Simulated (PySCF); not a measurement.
# C₇H₅NSe: NMR shieldings

Aim: compute the NMR shieldings of C₇H₅NSe (`N#C[Se]c1ccccc1`).

Programs: PySCF 2.14.0, with routines of our own; each step states its level. All values are computed. Atoms count from 0.

### 1 The system as given

14 atoms, charge 0, multiplicity 1; geometry from: GFN2-xTB.

### 2 Geometry optimisation at PBE0-D3(BJ)/def2-SVP

Job settings and geometry (Å):

```
{"job": {"xc": "PBE0", "basis": "def2-SVP", "d3": "d3bj", "grid": 1, "maxiter": 30, "shake": 0.01, "kind": "geom"}, "charge": 0, "multiplicity": 1}
N      3.698650     0.361910     1.390110
C      3.205170    -0.016730     0.415210
Se     2.448490    -0.652980    -1.121940
C      0.674460    -0.276390    -0.543630
C     -0.120390    -1.304640    -0.000680
C     -1.414660    -1.023430     0.421500
C     -1.924460     0.244500     0.284250
C     -1.151990     1.262410    -0.278110
C      0.124340     1.003440    -0.672130
H      0.296060    -2.291990     0.127560
H     -2.016660    -1.819540     0.866570
H     -2.936450     0.454330     0.617230
H     -1.603680     2.260670    -0.393640
H      0.713950     1.783370    -1.120080
```

Command:

```console
OMP_NUM_THREADS=1 python heavy_run.py task.json out
```

The driver reads the jobs from task.json and runs them one after another.

Output:

```text
step   0  E = -2724.84145887  max force = 0.030952
step   1  E = -2724.84432381  max force = 0.008465
step   2  E = -2724.84459145  max force = 0.002095
step   3  E = -2724.84457532  max force = 0.001926
step   4  E = -2724.84460443  max force = 0.000625
step   5  E = -2724.84460827  max force = 0.000195
optimisation converged
```

Run time: 75 s. Hardware: 1 thread of Intel Xeon 6975P-C, shared host; peak memory 0.74 GiB.

Relaxation path:

| step | energy from step 0 (eV) | largest force component (eV/Å) |
| --- | --- | --- |
| 0 | 0.0000 | 1.5916 |
| 1 | -0.0780 | 0.4353 |
| 2 | -0.0852 | 0.1077 |
| 3 | -0.0848 | 0.0990 |
| 4 | -0.0856 | 0.0321 |
| 5 | -0.0857 | 0.0100 |

Distances of close pairs at the start and the end, largest changes first:

| bond | before (Å) | after (Å) | change (Å) |
| --- | --- | --- | --- |
| C7–C8 | 1.361 | 1.394 | +0.033 |
| Se2–C3 | 1.904 | 1.925 | +0.022 |
| C5–C6 | 1.373 | 1.394 | +0.021 |
| C8–H13 | 1.075 | 1.092 | +0.016 |
| C3–C4 | 1.409 | 1.396 | -0.013 |
| C4–H9 | 1.079 | 1.092 | +0.013 |
| C1–Se2 | 1.828 | 1.837 | +0.009 |
| C7–H12 | 1.102 | 1.092 | -0.009 |

The final coordinates are the input of the step that follows.

| at the end point | value |
| --- | --- |
| point group (found at 0.08 Å tolerance) | C1 |
| rotational constants (GHz, main isotopes) | 2.468, 0.700, 0.670 |
| dipole moment (D) | 4.63 |

### 3 NMR shieldings: PBE0/pcJ-1 Se:dyall-v2z (PBE0), spin–orbit

Job settings and geometry (Å):

```
{"job": {"kind": "hnmr", "xc": "PBE0", "basis": {"default": "pcJ-1", "Se": "dyall-v2z"}, "rel": "so"}, "charge": 0, "multiplicity": 1}
N      3.833345     0.304684     1.743656
C      3.256651    -0.049993     0.799087
Se     2.410167    -0.622837    -0.727436
C      0.608465    -0.255980    -0.156967
C     -0.157590    -1.283119     0.396452
C     -1.474606    -1.025380     0.773435
C     -2.016369     0.247241     0.598129
C     -1.245076     1.267327     0.041924
C      0.071118     1.018784    -0.342739
H      0.276963    -2.274958     0.536378
H     -2.078289    -1.824403     1.209751
H     -3.048217     0.445609     0.897096
H     -1.669120     2.264607    -0.095515
H      0.681541     1.811366    -0.780163
```

With the program's defaults for keys left out, this is: PBE0/pcJ-1 Se:dyall-v2z GIAO NMR shielding, X2C with spin-orbit coupling, screened-nuclear two-electron part, Gaussian nuclei, gas phase.

Output:

```text
spin-free SCF
coarse grid: 61072 points
cycle   1  E = -2753.8006169383  dE =  1.363e+00  |g| = 5.392e-01  |ddm| = 3.934e+00
cycle   2  E = -2753.5904367825  dE =  2.102e-01  |g| = 1.093e+00  |ddm| = 1.150e+00
cycle   3  E = -2753.8570255856  dE = -2.666e-01  |g| = 1.630e-01  |ddm| = 8.322e-01
cycle   4  E = -2753.8618306693  dE = -4.805e-03  |g| = 7.515e-02  |ddm| = 1.564e-01
cycle   5  E = -2753.8630412046  dE = -1.211e-03  |g| = 1.084e-02  |ddm| = 6.464e-02
cycle   6  E = -2753.8630538204  dE = -1.262e-05  |g| = 3.150e-03  |ddm| = 9.729e-03
cycle   7  E = -2753.8630549011  dE = -1.081e-06  |g| = 9.617e-04  |ddm| = 3.000e-03
final grid: 129384 points
cycle   8  E = -2753.8632572497  dE =  3.353e-07  |g| = 1.734e-03  |ddm| = 3.346e-03
cycle   9  E = -2753.8632553719  dE =  1.878e-06  |g| = 3.110e-03  |ddm| = 4.487e-03
cycle  10  E = -2753.8632579424  dE = -2.571e-06  |g| = 2.419e-04  |ddm| = 3.068e-03
cycle  11  E = -2753.8632579505  dE = -8.095e-09  |g| = 1.902e-04  |ddm| = 3.749e-04
cycle  12  E = -2753.8632579567  dE = -6.198e-09  |g| = 7.467e-05  |ddm| = 1.477e-04
converged SCF energy = -2753.8632579567
two-component SCF
cycle   1  E = -2753.8079259493  dE = -2.754e+03  |FDS-SDF| = 1.945e+01
cycle   2  E = -2753.9274882331  dE = -1.196e-01  |FDS-SDF| = 8.766e-02
cycle   3  E = -2753.9276026583  dE = -1.144e-04  |FDS-SDF| = 3.772e-03
cycle   4  E = -2753.9276114070  dE = -8.749e-06  |FDS-SDF| = 2.013e-03
cycle   5  E = -2753.9276125706  dE = -1.164e-06  |FDS-SDF| = 1.294e-03
cycle   6  E = -2753.9276132051  dE = -6.346e-07  |FDS-SDF| = 8.348e-04
cycle   7  E = -2753.9276133942  dE = -1.891e-07  |FDS-SDF| = 1.397e-04
cycle   8  E = -2753.9276134104  dE = -1.623e-08  |FDS-SDF| = 4.234e-05
converged, E = -2753.9276134104

Field gradients (au) and densities at the nuclei (bohr^-3)
atom        Vxx        Vyy        Vzz        centre      nuclear mean
  0 N      0.2659     0.6213    -0.8872        205.430        205.424
  1 C      0.0933     0.1326    -0.2259        126.202        126.200
  2 Se     1.3487     5.7480    -7.0967      36604.035      36555.786
  3 C      0.0973     0.1842    -0.2815        125.892        125.890
  4 C     -0.1274    -0.1754     0.3028        125.893        125.891
  5 C     -0.1269    -0.1673     0.2942        125.876        125.874
  6 C     -0.1392    -0.1828     0.3220        125.882        125.880
  7 C     -0.1278    -0.1673     0.2951        125.876        125.874
  8 C     -0.1279    -0.1756     0.3035        125.894        125.891
  9 H     -0.1355    -0.1580     0.2935          0.472          0.472
 10 H     -0.1365    -0.1589     0.2954          0.473          0.473
 11 H     -0.1372    -0.1579     0.2951          0.474          0.474
 12 H     -0.1365    -0.1588     0.2953          0.473          0.473
 13 H     -0.1354    -0.1580     0.2934          0.472          0.472
without picture change
  2 Se                          -7.3250                     58352.777

Core orbital energies (eV)
atom   shell        mean    spread
  2 Se 1s       -12552.376   0.000
  2 Se 2s        -1628.647   0.000
  2 Se 3s         -223.243   0.000
  2 Se 4s          -22.025   0.000
  2 Se 2p1/2     -1459.394   0.000
  2 Se 2p3/2     -1417.771   0.069
  2 Se 3p1/2      -164.971   0.000
  2 Se 3p3/2      -159.002   0.247
  2 Se 3d3/2       -58.587   0.295
  2 Se 3d5/2       -57.682   0.381

Shielding tensors (ppm)
atom      isotropic    diamagn.    paramagn.     s11        s22        s33       span
  0 N       -90.25      336.94     -427.19    -275.65    -246.83     251.72     527.37
  1 C        81.53      259.34     -177.81     -35.23     -13.82     293.65     328.87
  2 Se     1740.08     2872.08    -1132.00    1243.64    1796.03    2180.58     936.94
  3 C        56.69      256.14     -199.45     -49.33      49.57     169.82     219.15
  4 C        39.31      250.46     -211.14     -66.38      32.92     151.40     217.78
  5 C        48.59      253.38     -204.79     -61.81      34.27     173.31     235.12
  6 C        46.81      253.00     -206.19     -66.96      28.01     179.38     246.34
  7 C        48.39      253.43     -205.04     -62.31      34.13     173.35     235.66
  8 C        38.68      250.69     -212.01     -67.06      31.35     151.75     218.81
  9 H        23.19       30.61       -7.42      18.34      22.14      29.08      10.74
 10 H        23.69       29.65       -5.96      20.19      24.36      26.51       6.32
 11 H        23.62       29.39       -5.77      20.34      24.43      26.09       5.76
 12 H        23.67       30.02       -6.35      20.18      24.30      26.53       6.36
 13 H        23.14       30.94       -7.80      18.28      21.98      29.17      10.89
```

Run time: 4.8 min. Hardware: 1 thread of Intel Xeon 6975P-C, shared host; peak memory 2.1 GiB.

Key values:

| quantity | value |
| --- | --- |
| energy from spin-orbit coupling | -0.0644 Eh |

### 4 NMR shieldings: KT2/pcJ-1 Se:dyall-v2z (KT2), spin–orbit

Settings changed since step 3:

```diff
@@ -1,2 +1,2 @@
-{"job": {"kind": "hnmr", "xc": "PBE0", "basis": {"default": "pcJ-1", "Se": "dyall-v2z"}, "rel": "so"}, "charge": 0, "multiplicity": 1}
+{"job": {"kind": "hnmr", "xc": "KT2", "basis": {"default": "pcJ-1", "Se": "dyall-v2z"}, "rel": "so"}, "charge": 0, "multiplicity": 1}
 N      3.833345     0.304684     1.743656
```

Method: KT2/pcJ-1 Se:dyall-v2z GIAO NMR shielding, X2C with spin-orbit coupling, screened-nuclear two-electron part, Gaussian nuclei, gas phase.

Output:

```text
spin-free SCF
coarse grid: 61072 points
cycle   1  E = -2770.0367988380  dE =  1.116e+00  |g| = 1.198e+00  |ddm| = 4.050e+00
cycle   2  E = -2769.5445566366  dE =  4.922e-01  |g| = 1.542e+00  |ddm| = 1.798e+00
cycle   3  E = -2769.8182640451  dE = -2.737e-01  |g| = 1.163e+00  |ddm| = 2.025e+00
cycle   4  E = -2770.1202138217  dE = -3.019e-01  |g| = 2.627e-01  |ddm| = 8.426e-01
cycle   5  E = -2770.1307727019  dE = -1.056e-02  |g| = 1.222e-01  |ddm| = 3.442e-01
cycle   6  E = -2770.1342023718  dE = -3.430e-03  |g| = 4.432e-02  |ddm| = 1.557e-01
cycle   7  E = -2770.1343866039  dE = -1.842e-04  |g| = 2.531e-02  |ddm| = 5.387e-02
cycle   8  E = -2770.1345582847  dE = -1.717e-04  |g| = 3.429e-03  |ddm| = 2.472e-02
cycle   9  E = -2770.1345608310  dE = -2.546e-06  |g| = 1.258e-03  |ddm| = 3.450e-03
final grid: 129384 points
cycle  10  E = -2770.1347083119  dE =  6.113e-07  |g| = 2.063e-02  |ddm| = 3.975e-03
cycle  11  E = -2770.1346930740  dE =  1.524e-05  |g| = 8.742e-03  |ddm| = 7.503e-03
cycle  12  E = -2770.1345956835  dE =  9.739e-05  |g| = 2.258e-02  |ddm| = 1.922e-02
cycle  13  E = -2770.1347085215  dE = -1.128e-04  |g| = 2.629e-03  |ddm| = 1.452e-02
cycle  14  E = -2770.1347103597  dE = -1.838e-06  |g| = 2.709e-04  |ddm| = 2.397e-03
cycle  15  E = -2770.1347103802  dE = -2.052e-08  |g| = 5.218e-05  |ddm| = 2.947e-04
cycle  16  E = -2770.1347103808  dE = -5.930e-10  |g| = 9.494e-06  |ddm| = 5.554e-05
converged SCF energy = -2770.1347103808
two-component SCF
cycle   1  E = -2770.0790371349  dE = -2.770e+03  |FDS-SDF| = 1.953e+01
cycle   2  E = -2770.1992676113  dE = -1.202e-01  |FDS-SDF| = 6.911e-03
cycle   3  E = -2770.1992674095  dE =  2.018e-07  |FDS-SDF| = 2.609e-03
cycle   4  E = -2770.1992663603  dE =  1.049e-06  |FDS-SDF| = 2.949e-03
cycle   5  E = -2770.1992673040  dE = -9.438e-07  |FDS-SDF| = 1.576e-03
cycle   6  E = -2770.1992678429  dE = -5.389e-07  |FDS-SDF| = 1.017e-04
cycle   7  E = -2770.1992678448  dE = -1.831e-09  |FDS-SDF| = 4.463e-05
converged, E = -2770.1992678448

Field gradients (au) and densities at the nuclei (bohr^-3)
atom        Vxx        Vyy        Vzz        centre      nuclear mean
  0 N      0.2313     0.6187    -0.8499        212.789        212.784
  1 C      0.0891     0.1114    -0.2005        131.600        131.598
  2 Se     1.3545     5.3230    -6.6774      37138.784      37086.353
  3 C      0.0935     0.1812    -0.2747        131.301        131.298
  4 C     -0.1187    -0.1654     0.2841        131.279        131.277
  5 C     -0.1184    -0.1611     0.2795        131.261        131.259
  6 C     -0.1296    -0.1748     0.3044        131.265        131.263
  7 C     -0.1192    -0.1612     0.2804        131.261        131.259
  8 C     -0.1192    -0.1658     0.2849        131.279        131.277
  9 H     -0.1345    -0.1568     0.2913          0.496          0.496
 10 H     -0.1355    -0.1575     0.2929          0.498          0.498
 11 H     -0.1361    -0.1566     0.2927          0.499          0.499
 12 H     -0.1354    -0.1574     0.2928          0.498          0.498
 13 H     -0.1345    -0.1567     0.2912          0.496          0.496
without picture change
  2 Se                          -6.8920                     59321.398

Core orbital energies (eV)
atom   shell        mean    spread
  2 Se 1s       -12536.341   0.000
  2 Se 2s        -1614.720   0.000
  2 Se 3s         -216.510   0.000
  2 Se 4s          -20.084   0.000
  2 Se 2p1/2     -1446.997   0.000
  2 Se 2p3/2     -1405.514   0.071
  2 Se 3p1/2      -159.143   0.000
  2 Se 3p3/2      -153.277   0.256
  2 Se 3d3/2       -55.069   0.278
  2 Se 3d5/2       -54.185   0.357

vertical triplet (scalar unrestricted SCF): 4.107 eV

Shielding tensors (ppm)
atom      isotropic    diamagn.    paramagn.     s11        s22        s33       span
  0 N       -67.36      340.81     -408.17    -233.17    -215.13     246.21     479.38
  1 C        97.00      262.61     -165.60      -9.60      11.00     289.60     299.20
  2 Se     1712.88     2879.99    -1167.11    1230.63    1767.70    2140.30     909.68
  3 C        67.08      260.79     -193.71     -27.92      63.28     165.87     193.79
  4 C        51.54      255.65     -204.11     -43.72      49.84     148.51     192.23
  5 C        60.65      258.09     -197.44     -39.83      50.87     170.91     210.74
  6 C        60.10      257.83     -197.73     -43.97      45.38     178.89     222.86
  7 C        60.44      258.16     -197.72     -40.36      50.75     170.94     211.30
  8 C        50.91      255.93     -205.02     -44.42      48.31     148.84     193.26
  9 H        23.45       30.72       -7.27      18.65      22.87      28.84      10.20
 10 H        23.98       29.49       -5.51      20.55      24.98      26.42       5.86
 11 H        23.94       29.24       -5.30      20.73      25.17      25.90       5.17
 12 H        23.97       29.92       -5.95      20.54      24.92      26.43       5.90
 13 H        23.40       31.12       -7.72      18.58      22.70      28.94      10.36
```

Wall time 2.3 min (1 thread of Intel Xeon 6975P-C, shared host); peak memory 1.8 GiB.

Key values:

| quantity | value |
| --- | --- |
| energy from spin-orbit coupling | -0.0646 Eh |

### 5 NMR shieldings: B3LYP/pcJ-1 Se:dyall-v2z (B3LYP), spin–orbit

Settings changed since step 4:

```diff
@@ -1,2 +1,2 @@
-{"job": {"kind": "hnmr", "xc": "KT2", "basis": {"default": "pcJ-1", "Se": "dyall-v2z"}, "rel": "so"}, "charge": 0, "multiplicity": 1}
+{"job": {"kind": "hnmr", "xc": "B3LYP", "basis": {"default": "pcJ-1", "Se": "dyall-v2z"}, "rel": "so"}, "charge": 0, "multiplicity": 1}
 N      3.833345     0.304684     1.743656
```

Method: B3LYP/pcJ-1 Se:dyall-v2z GIAO NMR shielding, X2C with spin-orbit coupling, screened-nuclear two-electron part, Gaussian nuclei, gas phase.

Output:

```text
spin-free SCF
coarse grid: 61072 points
cycle   1  E = -2754.5097104863  dE =  1.293e+00  |g| = 5.645e-01  |ddm| = 3.964e+00
cycle   2  E = -2754.2283756890  dE =  2.813e-01  |g| = 1.239e+00  |ddm| = 1.314e+00
cycle   3  E = -2754.5745843187  dE = -3.462e-01  |g| = 1.993e-01  |ddm| = 9.698e-01
cycle   4  E = -2754.5826180563  dE = -8.034e-03  |g| = 7.173e-02  |ddm| = 1.832e-01
cycle   5  E = -2754.5837185511  dE = -1.100e-03  |g| = 1.578e-02  |ddm| = 6.864e-02
cycle   6  E = -2754.5837492579  dE = -3.071e-05  |g| = 4.007e-03  |ddm| = 1.398e-02
cycle   7  E = -2754.5837511187  dE = -1.861e-06  |g| = 8.717e-04  |ddm| = 3.706e-03
final grid: 129384 points
cycle   8  E = -2754.5838639683  dE =  2.959e-07  |g| = 1.494e-03  |ddm| = 3.189e-03
cycle   9  E = -2754.5838621695  dE =  1.799e-06  |g| = 2.971e-03  |ddm| = 4.203e-03
cycle  10  E = -2754.5838645454  dE = -2.376e-06  |g| = 3.240e-04  |ddm| = 2.811e-03
cycle  11  E = -2754.5838645658  dE = -2.039e-08  |g| = 8.419e-05  |ddm| = 2.858e-04
cycle  12  E = -2754.5838645673  dE = -1.498e-09  |g| = 3.211e-05  |ddm| = 7.481e-05
converged SCF energy = -2754.5838645673
two-component SCF
cycle   1  E = -2754.5284735375  dE = -2.755e+03  |FDS-SDF| = 1.946e+01
cycle   2  E = -2754.6482909927  dE = -1.198e-01  |FDS-SDF| = 7.071e-02
cycle   3  E = -2754.6483765698  dE = -8.558e-05  |FDS-SDF| = 3.045e-03
cycle   4  E = -2754.6483824063  dE = -5.837e-06  |FDS-SDF| = 1.963e-03
cycle   5  E = -2754.6483830870  dE = -6.806e-07  |FDS-SDF| = 7.312e-04
cycle   6  E = -2754.6483834262  dE = -3.392e-07  |FDS-SDF| = 2.804e-04
cycle   7  E = -2754.6483834441  dE = -1.790e-08  |FDS-SDF| = 1.861e-04
cycle   8  E = -2754.6483834536  dE = -9.571e-09  |FDS-SDF| = 3.982e-05
converged, E = -2754.6483834536

Field gradients (au) and densities at the nuclei (bohr^-3)
atom        Vxx        Vyy        Vzz        centre      nuclear mean
  0 N      0.2747     0.6447    -0.9194        205.576        205.570
  1 C      0.1036     0.1426    -0.2462        126.352        126.350
  2 Se     1.4127     5.8412    -7.2539      36607.483      36559.082
  3 C      0.1050     0.1832    -0.2882        126.046        126.044
  4 C     -0.1288    -0.1819     0.3107        126.036        126.034
  5 C     -0.1256    -0.1778     0.3035        126.019        126.017
  6 C     -0.1372    -0.1931     0.3303        126.026        126.023
  7 C     -0.1265    -0.1779     0.3044        126.020        126.017
  8 C     -0.1294    -0.1820     0.3114        126.036        126.034
  9 H     -0.1338    -0.1569     0.2906          0.485          0.485
 10 H     -0.1351    -0.1577     0.2928          0.486          0.486
 11 H     -0.1358    -0.1567     0.2925          0.487          0.487
 12 H     -0.1351    -0.1576     0.2927          0.486          0.486
 13 H     -0.1336    -0.1568     0.2905          0.485          0.485
without picture change
  2 Se                          -7.4872                     58361.215

Core orbital energies (eV)
atom   shell        mean    spread
  2 Se 1s       -12540.938   0.000
  2 Se 2s        -1624.204   0.000
  2 Se 3s         -221.057   0.000
  2 Se 4s          -21.552   0.000
  2 Se 2p1/2     -1456.089   0.000
  2 Se 2p3/2     -1414.509   0.072
  2 Se 3p1/2      -163.287   0.000
  2 Se 3p3/2      -157.331   0.252
  2 Se 3d3/2       -57.690   0.296
  2 Se 3d5/2       -56.789   0.381

Shielding tensors (ppm)
atom      isotropic    diamagn.    paramagn.     s11        s22        s33       span
  0 N       -93.61      338.38     -431.99    -278.18    -250.71     248.05     526.23
  1 C        78.04      259.29     -181.25     -40.59     -17.55     292.26     332.85
  2 Se     1664.70     2873.21    -1208.52    1145.98    1737.88    2110.23     964.25
  3 C        49.67      256.30     -206.62     -56.34      40.31     165.05     221.39
  4 C        34.32      251.35     -217.03     -72.24      30.23     144.96     217.19
  5 C        43.70      253.94     -210.24     -67.85      31.41     167.53     235.38
  6 C        42.06      253.45     -211.40     -72.78      25.36     173.59     246.37
  7 C        43.50      254.02     -210.52     -68.36      31.27     167.57     235.93
  8 C        33.65      251.61     -217.96     -72.96      28.58     145.33     218.29
  9 H        23.43       30.84       -7.41      18.70      22.28      29.32      10.63
 10 H        23.96       29.68       -5.72      20.58      24.51      26.80       6.23
 11 H        23.89       29.39       -5.50      20.69      24.58      26.40       5.71
 12 H        23.95       30.10       -6.15      20.56      24.45      26.83       6.26
 13 H        23.39       31.25       -7.86      18.64      22.10      29.42      10.78
```

Wall time 4.6 min (1 thread of Intel Xeon 6975P-C, shared host); peak memory 2.1 GiB.

In short:

| quantity | value |
| --- | --- |
| energy from spin-orbit coupling | -0.0645 Eh |

(Part 1 of 2 ends here.)
